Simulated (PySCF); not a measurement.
# Cs: basis, grid and Hamiltonian, part 2 of 2

PySCF 2.14.0; each run moves one setting of the base script, with the edits that it forces.

### Step 4. Lanl2dz (core potential on, X2C off)

Variant 2 changes basis set: x2c-tzvpall → lanl2dz; core potential: off → on; spin-free X2C: on → off. The core potential changes with it: totals don't compare.

The input, input.py:

```python
from pyscf import gto, scf, mcscf

mol = gto.M(
    atom='Cs 0 0 0',
    basis='lanl2dz',
    ecp={'Cs': 'lanl2dz'},
    charge=0,
    spin=1,
    verbose=4,
)
mf = scf.ROHF(mol)
mf.kernel()
mc = mcscf.CASCI(mf, 5, 3)
mc.kernel()
mc.analyze()
mf.dip_moment()
print('orbital energies (hartree):', mf.mo_energy[..., max(0, mol.nelec[1]-3):mol.nelec[0]+3].round(4))
```

On the command line:

```sh
OMP_NUM_THREADS=1 python input.py
```

What it wrote:

```text
[... 4 set-up lines left out, the same as in an earlier log ...]
[INPUT] num. electrons = 9
[... 8 set-up lines left out, the same as in an earlier log ...]
number of shells = 5
number of NR pGTOs = 23
number of NR cGTOs = 12
basis = lanl2dz
ecp = {'Cs': 'lanl2dz'}
[... 1 set-up line left out, the same as in an earlier log ...]
******** <class 'pyscf.scf.rohf.ROHF'> ********
method = ROHF
[... 12 set-up lines left out, the same as in an earlier log ...]
num. doubly occ = 4  num. singly occ = 1
[... 1 set-up line left out, the same as in an earlier log ...]
init E= -19.9344812051459
  HOMO = -0.00437248468006934  LUMO = 0.0242402777205732  gap/eV = 0.77859
cycle= 1 E= -19.6037646252868  delta_E= 0.331  |g|= 0.0597  |ddm|= 0.998
  HOMO = -0.0572867727419419  LUMO = 0.016394512329684  gap/eV = 2.00497
cycle= 2 E= -19.6067230948695  delta_E= -0.00296  |g|= 0.00666  |ddm|= 0.193
  HOMO = -0.0540518151265472  LUMO = 0.0173272630405364  gap/eV = 1.94232
cycle= 3 E= -19.6067532563081  delta_E= -3.02e-05  |g|= 0.000329  |ddm|= 0.0164
  HOMO = -0.0541831694562461  LUMO = 0.0172687117397876  gap/eV = 1.94430
cycle= 4 E= -19.6067533620615  delta_E= -1.06e-07  |g|= 2.47e-05  |ddm|= 0.0012
  HOMO = -0.0541752667155224  LUMO = 0.017269794858527  gap/eV = 1.94412
cycle= 5 E= -19.6067533625961  delta_E= -5.35e-10  |g|= 2.37e-07  |ddm|= 5.69e-05
  HOMO = -0.0541753252996472  LUMO = 0.01726978446345  gap/eV = 1.94412
Extra cycle  E= -19.6067533625962  delta_E= -6.39e-14  |g|= 3.35e-08  |ddm|= 7.79e-07
converged SCF energy = -19.6067533625962

******** <class 'pyscf.mcscf.casci.CASCI'> ********
CAS (2e+1e, 5o), ncore = 3, nvir = 4
natorb = False
canonicalization = True
sorting_mo_energy = False
******** <class 'pyscf.fci.direct_spin1.FCISolver'> ********
max. cycles = 200
conv_tol = 1e-08
davidson only = False
linear dependence = 1e-12
level shift = 0.001
max iter space = 12
nroots = 1
pspace_size = 400
spin = None
Density matrix diagonal elements [1.99994641e+00 1.00000000e+00 1.26354890e-06 5.21166039e-05
 2.10898515e-07]
CASCI converged
CASCI E = -19.6067851282169  E(CI) = -2.29104835888939  S^2 = 0.7500000
Natural occ [1.99994643e+00 1.00000000e+00 5.35415700e-05 1.53699817e-08
 1.53699815e-08]
Natural orbital (expansion on meta-Lowdin AOs) in CAS space
               #1        #2        #3        #4        #5
0 Cs 5s         -0.00000  -0.00110  -0.00000   0.00000   0.00000
0 Cs 6s          0.00000   0.93904   0.00000  -0.00000  -0.00000
0 Cs 7s          0.00000   0.34379   0.00000  -0.00000  -0.00000
0 Cs 5px         0.21398  -0.00000  -0.00213  -0.00945   0.00184
0 Cs 5py         0.94098  -0.00000  -0.00936   0.00250   0.00220
0 Cs 5pz         0.26166  -0.00000  -0.00260  -0.00126  -0.00943
0 Cs 6px         0.00363   0.00000   0.08066   0.36141  -0.07026
0 Cs 6py         0.01596  -0.00000   0.35472  -0.09556  -0.08429
0 Cs 6pz         0.00444  -0.00000   0.09864   0.04808   0.36058
0 Cs 7px         0.00082   0.00000   0.19822   0.88811  -0.17265
0 Cs 7py         0.00362  -0.00000   0.87166  -0.23481  -0.20713
0 Cs 7pz         0.00101   0.00000   0.24239   0.11816   0.88607
<mo_coeff-mcscf|mo_coeff-hf>  1      1        1.00000000
<mo_coeff-mcscf|mo_coeff-hf>  2      3        0.99931422
<mo_coeff-mcscf|mo_coeff-hf>  3      2        0.99931422
<mo_coeff-mcscf|mo_coeff-hf>  4      4        1.00000000
<mo_coeff-mcscf|mo_coeff-hf>  5      5        1.00000000
<mo_coeff-mcscf|mo_coeff-hf>  6      6        1.00000000
<mo_coeff-mcscf|mo_coeff-hf>  7      7        1.00000000
<mo_coeff-mcscf|mo_coeff-hf>  8      8        1.00000000
<mo_coeff-mcscf|mo_coeff-hf>  9      9        0.99353970
<mo_coeff-mcscf|mo_coeff-hf>  10     10       0.92212935
<mo_coeff-mcscf|mo_coeff-hf>  11     11       0.91579860
<mo_coeff-mcscf|mo_coeff-hf>  12     12       1.00000000
** Largest CI components **
  [alpha occ-orbitals] [beta occ-orbitals]            CI coefficient
  [0 1]                [0]                             0.999973463872
 ** Mulliken pop on meta-lowdin orthogonal AOs  **
 ** Mulliken pop  **
pop of  0 Cs 5s           2.00000
pop of  0 Cs 6s           0.88181
pop of  0 Cs 7s           0.11820
pop of  0 Cs 5px          1.99940
pop of  0 Cs 5py          1.99935
pop of  0 Cs 5pz          1.99940
pop of  0 Cs 6px          0.00057
pop of  0 Cs 6py          0.00058
pop of  0 Cs 6pz          0.00057
pop of  0 Cs 7px          0.00003
pop of  0 Cs 7py          0.00007
pop of  0 Cs 7pz          0.00003
 ** Mulliken atomic charges  **
charge of    0Cs =      0.00000
Mulliken spin population analysis on meta-Lowdin AOs:
 ** Mulliken pop on meta-lowdin orthogonal AOs  **
 ** Mulliken pop  **
pop of  0 Cs 5s           0.00000
pop of  0 Cs 6s           0.88174
pop of  0 Cs 7s           0.11819
pop of  0 Cs 5px         -0.00000
pop of  0 Cs 5py         -0.00007
pop of  0 Cs 5pz         -0.00001
pop of  0 Cs 6px          0.00000
pop of  0 Cs 6py          0.00007
pop of  0 Cs 6pz          0.00001
pop of  0 Cs 7px          0.00000
pop of  0 Cs 7py          0.00006
pop of  0 Cs 7pz          0.00000
 ** Mulliken atomic charges  **
charge of    0Cs =      8.00000
spop of 0 Cs 5s         0.00000
spop of 0 Cs 6s         0.88174
spop of 0 Cs 7s         0.11819
spop of 0 Cs 5px       -0.00000
spop of 0 Cs 5py       -0.00007
spop of 0 Cs 5pz       -0.00001
spop of 0 Cs 6px        0.00000
spop of 0 Cs 6py        0.00007
spop of 0 Cs 6pz        0.00001
spop of 0 Cs 7px        0.00000
spop of 0 Cs 7py        0.00006
spop of 0 Cs 7pz        0.00000
Mulliken atomic spins:
spin of  0Cs =      1.00000
Dipole moment(X, Y, Z, Debye):  0.00000, -0.00000, -0.00000
orbital energies (hartree): [-0.6636 -0.6636 -0.6636 -0.0542  0.0173  0.0173  0.0173]
```

It took 0.83 s on 1 thread of Arm Neoverse V1, shared host.

This run: E(SCF) = -19.606753 Eh, 5 cycles, E(CAS) − E(SCF) = -0.00003 Eh.

Natural occupations of the active orbitals: 2.00, 1.00, 0.00, 0.00, 0.00. All lie within 0.1 of a whole number.

### Step 5. Def2-svp (core potential on, X2C off)

Variant 3 changes basis set: x2c-tzvpall → def2-svp; core potential: off → on; spin-free X2C: on → off. The core potential changes with it: totals don't compare.

The input, input.py:

```python
from pyscf import gto, scf, mcscf

mol = gto.M(
    atom='Cs 0 0 0',
    basis='def2-svp',
    ecp={'Cs': 'def2-svp'},
    charge=0,
    spin=1,
    verbose=4,
)
mf = scf.ROHF(mol)
mf.kernel()
mc = mcscf.CASCI(mf, 5, 3)
mc.kernel()
mc.analyze()
mf.dip_moment()
print('orbital energies (hartree):', mf.mo_energy[..., max(0, mol.nelec[1]-3):mol.nelec[0]+3].round(4))
```

On the command line:

```sh
OMP_NUM_THREADS=1 python input.py
```

What it wrote:

```text
[... 13 set-up lines left out, the same as in an earlier log ...]
number of shells = 10
number of NR pGTOs = 35
number of NR cGTOs = 24
basis = def2-svp
ecp = {'Cs': 'def2-svp'}
[... 17 set-up lines left out, the same as in an earlier log ...]
init E= -16.4572611278744
  HOMO = -0.157934852145509  LUMO = -0.0473198172250814  gap/eV = 3.00999
cycle= 1 E= -19.8462613415332  delta_E= -3.39  |g|= 0.289  |ddm|=  1.4
  HOMO = -0.0456130680797273  LUMO = 0.0307236630876895  gap/eV = 2.07723
cycle= 2 E= -19.8550241119252  delta_E= -0.00876  |g|= 0.015  |ddm|= 0.55
  HOMO = -0.0540832808222507  LUMO = 0.0274034319227445  gap/eV = 2.21737
cycle= 3 E= -19.8550600126518  delta_E= -3.59e-05  |g|= 0.00109  |ddm|= 0.0418
  HOMO = -0.0540700963130918  LUMO = 0.027350162345967  gap/eV = 2.21556
cycle= 4 E= -19.8550606837726  delta_E= -6.71e-07  |g|= 0.000137  |ddm|= 0.00737
  HOMO = -0.0541593219330951  LUMO = 0.0273063676380411  gap/eV = 2.21679
cycle= 5 E= -19.8550606967623  delta_E= -1.3e-08  |g|= 8.53e-06  |ddm|= 0.0013
  HOMO = -0.0541673787233354  LUMO = 0.0273014518534713  gap/eV = 2.21688
cycle= 6 E= -19.8550606969943  delta_E= -2.32e-10  |g|= 1.03e-06  |ddm|= 0.000208
  HOMO = -0.0541678524486178  LUMO = 0.027301141837206  gap/eV = 2.21688
Extra cycle  E= -19.8550606969967  delta_E= -2.37e-12  |g|= 3.18e-07  |ddm|= 1.51e-05
converged SCF energy = -19.8550606969967

******** <class 'pyscf.mcscf.casci.CASCI'> ********
CAS (2e+1e, 5o), ncore = 3, nvir = 16
natorb = False
canonicalization = True
sorting_mo_energy = False
******** <class 'pyscf.fci.direct_spin1.FCISolver'> ********
max. cycles = 200
conv_tol = 1e-08
davidson only = False
linear dependence = 1e-12
level shift = 0.001
max iter space = 12
nroots = 1
pspace_size = 400
spin = None
Density matrix diagonal elements [1.99989444e+00 1.00000000e+00 7.48594112e-05 1.72234361e-06
 2.89736218e-05]
CASCI converged
CASCI E = -19.8551240869857  E(CI) = -2.32690214402802  S^2 = 0.7500000
Natural occ [1.99989459e+00 1.00000000e+00 1.05247275e-04 8.03873660e-08
 8.03873660e-08]
Natural orbital (expansion on meta-Lowdin AOs) in CAS space
               #1        #2        #3        #4        #5
0 Cs 5s         -0.00000  -0.01054  -0.00000  -0.00000  -0.00000
0 Cs 6s          0.00000  -0.99819   0.00000   0.00000  -0.00000
0 Cs 7s         -0.00000   0.02131   0.00000   0.00000   0.00000
0 Cs 8s         -0.00000  -0.03248   0.00000   0.00000   0.00000
0 Cs 9s          0.00000  -0.04469  -0.00000   0.00000  -0.00000
0 Cs 5px        -0.28454   0.00000   0.02261   0.04085   0.02108
0 Cs 5py         0.17278   0.00000  -0.01373  -0.01645   0.04651
0 Cs 5pz        -0.55406   0.00000   0.04403  -0.02611   0.00368
0 Cs 6px        -0.24542   0.00000   0.28587   0.51804   0.26734
0 Cs 6py         0.14903  -0.00000  -0.17359  -0.20863   0.58981
0 Cs 6pz        -0.47789  -0.00000   0.55665  -0.33110   0.04664
0 Cs 7px         0.22933   0.00000   0.33399   0.60550   0.31247
0 Cs 7py        -0.13926  -0.00000  -0.20281  -0.24385   0.68938
0 Cs 7pz         0.44655  -0.00000   0.65035  -0.38700   0.05451
0 Cs 5dxy        0.00000  -0.00000  -0.00000  -0.00000   0.00000
0 Cs 5dyz       -0.00000  -0.00000   0.00000  -0.00000   0.00000
0 Cs 5dz^2      -0.00000  -0.00000  -0.00000   0.00000  -0.00000
0 Cs 5dxz       -0.00000   0.00000   0.00000   0.00000   0.00000
0 Cs 5dx2-y2     0.00000   0.00000  -0.00000  -0.00000  -0.00000
0 Cs 6dxy       -0.00000   0.00000   0.00000  -0.00000  -0.00000
0 Cs 6dyz        0.00000  -0.00000  -0.00000   0.00000  -0.00000
0 Cs 6dz^2       0.00000  -0.00000  -0.00000   0.00000  -0.00000
0 Cs 6dxz        0.00000   0.00000  -0.00000   0.00000   0.00000
0 Cs 6dx2-y2    -0.00000  -0.00000  -0.00000   0.00000   0.00000
<mo_coeff-mcscf|mo_coeff-hf>  1      1        1.00000000
<mo_coeff-mcscf|mo_coeff-hf>  2      2        0.99261934
<mo_coeff-mcscf|mo_coeff-hf>  3      3        0.99261934
<mo_coeff-mcscf|mo_coeff-hf>  4      4        1.00000000
<mo_coeff-mcscf|mo_coeff-hf>  5      5        1.00000000
<mo_coeff-mcscf|mo_coeff-hf>  6      6        1.00000000
<mo_coeff-mcscf|mo_coeff-hf>  7      7        1.00000000
<mo_coeff-mcscf|mo_coeff-hf>  8      8        1.00000000
<mo_coeff-mcscf|mo_coeff-hf>  9      9        1.00000000
<mo_coeff-mcscf|mo_coeff-hf>  10     11       0.55779676
<mo_coeff-mcscf|mo_coeff-hf>  10     13       0.63102190
<mo_coeff-mcscf|mo_coeff-hf>  10     14      -0.44290037
<mo_coeff-mcscf|mo_coeff-hf>  11     10       0.67940339
<mo_coeff-mcscf|mo_coeff-hf>  11     11      -0.60764340
<mo_coeff-mcscf|mo_coeff-hf>  12     12       0.83538810
<mo_coeff-mcscf|mo_coeff-hf>  12     13       0.50289804
<mo_coeff-mcscf|mo_coeff-hf>  13     14       0.82533690
<mo_coeff-mcscf|mo_coeff-hf>  14     10       0.64570197
<mo_coeff-mcscf|mo_coeff-hf>  14     11       0.46939680
<mo_coeff-mcscf|mo_coeff-hf>  14     13      -0.43117062
<mo_coeff-mcscf|mo_coeff-hf>  15     16       0.57322254
<mo_coeff-mcscf|mo_coeff-hf>  15     17      -0.57245934
<mo_coeff-mcscf|mo_coeff-hf>  15     18       0.46817468
<mo_coeff-mcscf|mo_coeff-hf>  16     15       0.79584169
<mo_coeff-mcscf|mo_coeff-hf>  17     15       0.45714190
<mo_coeff-mcscf|mo_coeff-hf>  17     16       0.74269516
<mo_coeff-mcscf|mo_coeff-hf>  17     17       0.42890264
<mo_coeff-mcscf|mo_coeff-hf>  18     18       0.60685621
<mo_coeff-mcscf|mo_coeff-hf>  18     19       0.60893351
<mo_coeff-mcscf|mo_coeff-hf>  19     17      -0.43005998
<mo_coeff-mcscf|mo_coeff-hf>  19     18      -0.53703854
<mo_coeff-mcscf|mo_coeff-hf>  19     19       0.66605901
<mo_coeff-mcscf|mo_coeff-hf>  20     21       0.64558717
<mo_coeff-mcscf|mo_coeff-hf>  20     22       0.76213713
<mo_coeff-mcscf|mo_coeff-hf>  21     21       0.74915308
<mo_coeff-mcscf|mo_coeff-hf>  21     22      -0.61965413
<mo_coeff-mcscf|mo_coeff-hf>  22     20       0.97099813
<mo_coeff-mcscf|mo_coeff-hf>  23     23       1.00000000
<mo_coeff-mcscf|mo_coeff-hf>  24     24       1.00000000
** Largest CI components **
  [alpha occ-orbitals] [beta occ-orbitals]            CI coefficient
  [0 1]                [0]                             0.999948512742
 ** Mulliken pop on meta-lowdin orthogonal AOs  **
 ** Mulliken pop  **
pop of  0 Cs 5s           1.85192
pop of  0 Cs 6s           0.99645
pop of  0 Cs 7s           0.01107
pop of  0 Cs 8s           0.05559
pop of  0 Cs 9s           0.08496
pop of  0 Cs 5px          0.83562
pop of  0 Cs 5py          0.83563
pop of  0 Cs 5pz          0.83558
pop of  0 Cs 6px          0.62195
pop of  0 Cs 6py          0.62200
pop of  0 Cs 6pz          0.62174
pop of  0 Cs 7px          0.54243
pop of  0 Cs 7py          0.54238
pop of  0 Cs 7pz          0.54268
pop of  0 Cs 5dxy         0.00000
pop of  0 Cs 5dyz         0.00000
pop of  0 Cs 5dz^2        0.00000
pop of  0 Cs 5dxz         0.00000
pop of  0 Cs 5dx2-y2      0.00000
pop of  0 Cs 6dxy         0.00000
pop of  0 Cs 6dyz         0.00000
pop of  0 Cs 6dz^2        0.00000
pop of  0 Cs 6dxz         0.00000
pop of  0 Cs 6dx2-y2      0.00000
 ** Mulliken atomic charges  **
charge of    0Cs =     -0.00000
Mulliken spin population analysis on meta-Lowdin AOs:
 ** Mulliken pop on meta-lowdin orthogonal AOs  **
 ** Mulliken pop  **
pop of  0 Cs 5s           0.00011
pop of  0 Cs 6s           0.99625
pop of  0 Cs 7s           0.00045
pop of  0 Cs 8s           0.00105
pop of  0 Cs 9s           0.00200
pop of  0 Cs 5px         -0.00010
pop of  0 Cs 5py         -0.00004
pop of  0 Cs 5pz         -0.00038
pop of  0 Cs 6px         -0.00114
pop of  0 Cs 6py         -0.00042
pop of  0 Cs 6pz         -0.00432
pop of  0 Cs 7px          0.00127
pop of  0 Cs 7py          0.00047
pop of  0 Cs 7pz          0.00480
pop of  0 Cs 5dxy         0.00000
pop of  0 Cs 5dyz        -0.00000
pop of  0 Cs 5dz^2        0.00000
pop of  0 Cs 5dxz         0.00000
pop of  0 Cs 5dx2-y2     -0.00000
pop of  0 Cs 6dxy         0.00000
pop of  0 Cs 6dyz        -0.00000
pop of  0 Cs 6dz^2        0.00000
pop of  0 Cs 6dxz        -0.00000
pop of  0 Cs 6dx2-y2      0.00000
 ** Mulliken atomic charges  **
charge of    0Cs =      8.00000
spop of 0 Cs 5s         0.00011
spop of 0 Cs 6s         0.99625
spop of 0 Cs 7s         0.00045
spop of 0 Cs 8s         0.00105
spop of 0 Cs 9s         0.00200
spop of 0 Cs 5px       -0.00010
spop of 0 Cs 5py       -0.00004
spop of 0 Cs 5pz       -0.00038
spop of 0 Cs 6px       -0.00114
spop of 0 Cs 6py       -0.00042
spop of 0 Cs 6pz       -0.00432
spop of 0 Cs 7px        0.00127
spop of 0 Cs 7py        0.00047
spop of 0 Cs 7pz        0.00480
spop of 0 Cs 5dxy       0.00000
spop of 0 Cs 5dyz      -0.00000
spop of 0 Cs 5dz^2      0.00000
spop of 0 Cs 5dxz       0.00000
spop of 0 Cs 5dx2-y2   -0.00000
spop of 0 Cs 6dxy       0.00000
spop of 0 Cs 6dyz      -0.00000
spop of 0 Cs 6dz^2      0.00000
spop of 0 Cs 6dxz      -0.00000
spop of 0 Cs 6dx2-y2    0.00000
Mulliken atomic spins:
spin of  0Cs =      1.00000
Dipole moment(X, Y, Z, Debye):  0.00000, -0.00000, -0.00000
orbital energies (hartree): [-0.679  -0.679  -0.679  -0.0542  0.0273  0.0273  0.0273]
```

Run time: 0.87 s. Hardware: 1 thread of Arm Neoverse V1, shared host.

Result: E(SCF) = -19.855061 Eh, 6 cycles, E(CAS) − E(SCF) = -0.00006 Eh.

Natural occupations of the active orbitals: 2.00, 1.00, 0.00, 0.00, 0.00. All lie within 0.1 of a whole number.

### Step 6. All runs together

The summary covers parts 1 to 2.

| run | E(SCF) (hartree) | from base (eV) | cycles | functions | after the SCF |
| --- | --- | --- | --- | --- | --- |
| base | -7783.327273 | 0 | 7 | 69 | CASCI correlation -0.001 eV |
| x2c-svpall | -7783.013920 | +8.5268 | 6 | 54 | CASCI correlation -0.002 eV |
| lanl2dz (core potential on, X2C off) | -19.606753 | not comparable | 5 | 12 | CASCI correlation -0.001 eV |
| def2-svp (core potential on, X2C off) | -19.855061 | not comparable | 6 | 24 | CASCI correlation -0.002 eV |

Wall time on 1 thread of Arm Neoverse V1, shared host, start-up included: base 4.3 s; x2c-svpall 2.5 s; lanl2dz (core potential on, X2C off) 0.83 s; def2-svp (core potential on, X2C off) 0.87 s.

What this shows: x2c-svpall (54 functions) gives an energy 8.53 eV higher than x2c-tzvpall (69).
